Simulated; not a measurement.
**Pd (Pd (111), 3 layers): a single-point run**

Wanted: a converged single-point run for Pd (Pd (111), 3 layers), and a check of what comes out. The structure is shown as the input types it.

Computed with an electronic-structure code (Kohn-Sham DFT, with the functional, basis and potentials that each input names (as first typed), unless a step's input says otherwise).

## (1) The starting structure

The structure is trigonal, space group P-3m1 (No. 164). Conventional cell: a = 2.790 Å, b = 2.790 Å, c = 20.555 Å, α = 90.00°, β = 90.00°, γ = 120.00°. Pd (site symmetry 3m) is surrounded by 9 Pd at 2.79 Å. Around Pd (site symmetry -3m) lie 12 Pd at 2.79 Å.

Coordinates:

```cif
data_structure
_symmetry_space_group_name_H-M 'P-3m1'
_symmetry_Int_Tables_number 164
_cell_length_a 2.7897
_cell_length_b 2.7897
_cell_length_c 20.5555
_cell_angle_alpha 90.000
_cell_angle_beta 90.000
_cell_angle_gamma 120.000
_cell_volume 138.54
loop_
_atom_site_label
_atom_site_type_symbol
_atom_site_symmetry_multiplicity
_atom_site_Wyckoff_symbol
_atom_site_fract_x
_atom_site_fract_y
_atom_site_fract_z
_atom_site_occupancy
Pd1 Pd 2 d 0.66667 0.33333 0.88942 1
Pd2 Pd 1 a 0.00000 0.00000 0.00000 1
```

## (2) The run

input.yaml

```yaml
crystal:
  lattice:
    - [2.7896894615, 0.0, 0.0]
    - [-1.3948447308, 2.4159419423, 0.0]
    - [0.0, 0.0, 20.5555]
  atoms:
    - { symbol: Pd, position: [0.1666666667, 0.3333333333, 0.3894152467] }
    - { symbol: Pd, position: [0.5, 1.0, 0.5000000027] }
    - { symbol: Pd, position: [0.8333333333, 0.6666666667, 0.6105847502] }
kpoints:
  mp_grid: { grid: [17, 17, 1] }
scf:
  occupations: { method: fermi_dirac, width: 0.08 }
  max_iter: 80
hamiltonian:
  xc: pbe
  pseudopotentials: { kind: nc }
output:
  forces: true
  stress: true
  eigenvalues: true
efield:
  axis: 3
  amplitude: 0
  dipole_correction: true
magnetization:
  spin_polarized: true
  spin_orbit: true
```

The run is started by

```bash
> dft run input.yaml --threads 1 --pin off --max-ram 3584MiB --backend cpu --events-out ev --progress --plain --runs-dir out
```

The program printed:

```text
Error: 2 input errors — fix all and re-run
  1. inconsistent input (magnetization.spin_orbit, magnetization.noncollinear): true requires noncollinear: true — spin–orbit coupling acts on 2-spinor wavefunctions; set both flags
  2. inconsistent input (magnetization.spin_orbit, hamiltonian.pseudopotentials.kind): true requires a fully-relativistic hamiltonian.pseudopotentials.kind (nc_fr or paw_fr), or kind: all_electron without datasets and paw, which then solves Dirac's equation on LAPW. paw_fr resolves this project's PAW files (source: dft) by j as it reads them
```

Wall time 0.03 s (1 thread of Arm Neoverse V1, shared host); peak memory 0.031 GiB.

## (3) Diagnosis

The program refused the input before any cycle. Its message: «2 input errors — fix all and re-run 1. inconsistent input (magnetization.spin_orbit, magnetization.noncollinear): true requires noncollinear: true — spin–orbit coupling acts on 2-spinor wavefunctions; set both flags»

The suspect setting: magnetization.spin_orbit is true. Spin-orbit coupling needs two-component spinors and fully relativistic potentials, and the input doesn't provide both.

The cure: delete magnetization.spin_orbit (the default then holds).

## (4) Second try

Level of this run: DFT, PBE, norm-conserving pseudopotentials, the program's default files, scalar-relativistic.

Other changes include scf.max_iter, magnetization.spin_polarized.

Edit input.yaml of step 2 so:

```diff
@@ -13,3 +13,2 @@
   occupations: { method: fermi_dirac, width: 0.08 }
-  max_iter: 80
 hamiltonian:
@@ -25,4 +24 @@
   dipole_correction: true
-magnetization:
-  spin_polarized: true
-  spin_orbit: true
```

The run is started by

```bash
> dft run input.yaml --threads 1 --pin off --max-ram 3584MiB --backend cpu --events-out ev --progress --plain --runs-dir out
```

From the output:

```text
[...]
Basis set: ecut = 1115.666836 eV, 11769 PW (Γ), exchange–correlation on 64×64×450 points (8 copies of the dense FFT grid, shifted against one another)
[...]
k-points: 33 of 289 (time reversal used)
[...]
SCF iter   1: F=—  HF=-11058.948150 eV  |F-HF|=—  |Δ(HF+E_count)|=         —  Δρ=9.54e-2  dr2=1.39e1  ethr=3.10e-3  p=-0.000 e·Å  D=-7.00e-14 V/Å  ΔV_dip=0.00 eV  dr2_dipole=1.02e-8  V_vac-E_F(+/−)=2.73/2.73 eV  ⟨swp⟩=9.6  Hψ=5758  notcnv=0
[...]
preconditioner: auto → LDOS  [metal: Δε(μ)=0.009 eV  Ē_g=6.159 eV  σ=0.080 eV  W_gap=0.03  n_scr=14 (ndim 8)  ℏωp=17.3 eV  f_vac=0.619  D(μ)=6.42/eV (n_scr^D=72)  β→1.0]
SCF iter   2: F=—  HF=-11056.019640 eV  |F-HF|=—  |Δ(HF+E_count)|=    2.93e0  Δρ=1.70e-2  dr2=4.56e-1  ethr=3.10e-3  p=0.000 e·Å  D=1.28e-5 V/Å  ΔV_dip=-0.00 eV  dr2_dipole=7.76e-9  V_vac-E_F(+/−)=4.67/4.67 eV  ⟨swp⟩=3.9  Hψ=3032  notcnv=0  defer=8
[...]
SCF iter   8: F=—  HF=-11056.039475 eV  |F-HF|=—  |Δ(HF+E_count)|=   3.25e-8  Δρ=1.08e-5  dr2=2.66e-7  ethr=4.93e-9  p=0.000 e·Å  D=1.76e-8 V/Å  ΔV_dip=-0.00 eV  dr2_dipole=5.36e-13  V_vac-E_F(+/−)=5.20/5.20 eV  ⟨swp⟩=1.8  Hψ=1476  notcnv=0  defer=11
SCF iter   9: F=-11056.039475 eV  HF=-11056.039475 eV  |F-HF|=2.69e-10  |Δ(HF+E_count)|=  2.42e-10  Δρ=7.66e-7  dr2=5.44e-10  ethr=1.85e-10  p=0.000 e·Å  D=1.55e-8 V/Å  ΔV_dip=-0.00 eV  dr2_dipole=1.09e-14  V_vac-E_F(+/−)=5.20/5.20 eV  ⟨swp⟩=13.0  Hψ=6404  not
[...]
SCF converged after 9 iterations
Free energy (F): -11056.039475 eV
[...]
E sigma→0 (E₀):  -11055.961290 eV
[...]
Fermi energy:    2.782677 eV
Dipole field:    D = 0.000000 V/Å  (p = 0.000000 e·Å, saw-weighted, corrected)
[...]
  P = ⅓ Tr σ = -1.4963 GPa (-14.963 kbar)
[...]
```

Wall time 51 s (1 thread of Arm Neoverse V1, shared host); peak memory 0.68 GiB.

## (5) Summary of results

| quantity | value |
| --- | --- |
| first try | refused |
| cause | spin-orbit request without its set-up |
| second try | converged, 9 SCF cycles |
| energy (zero set by the potentials) | -11056.0395 eV |
| gap on the mesh | none (metal on this mesh) |
| largest force | 0.004 eV/Å |

With the input mended the run converges in 9 SCF cycles. The largest force in the second run is 0.004 eV/Å, so the atoms are close to their relaxed places.
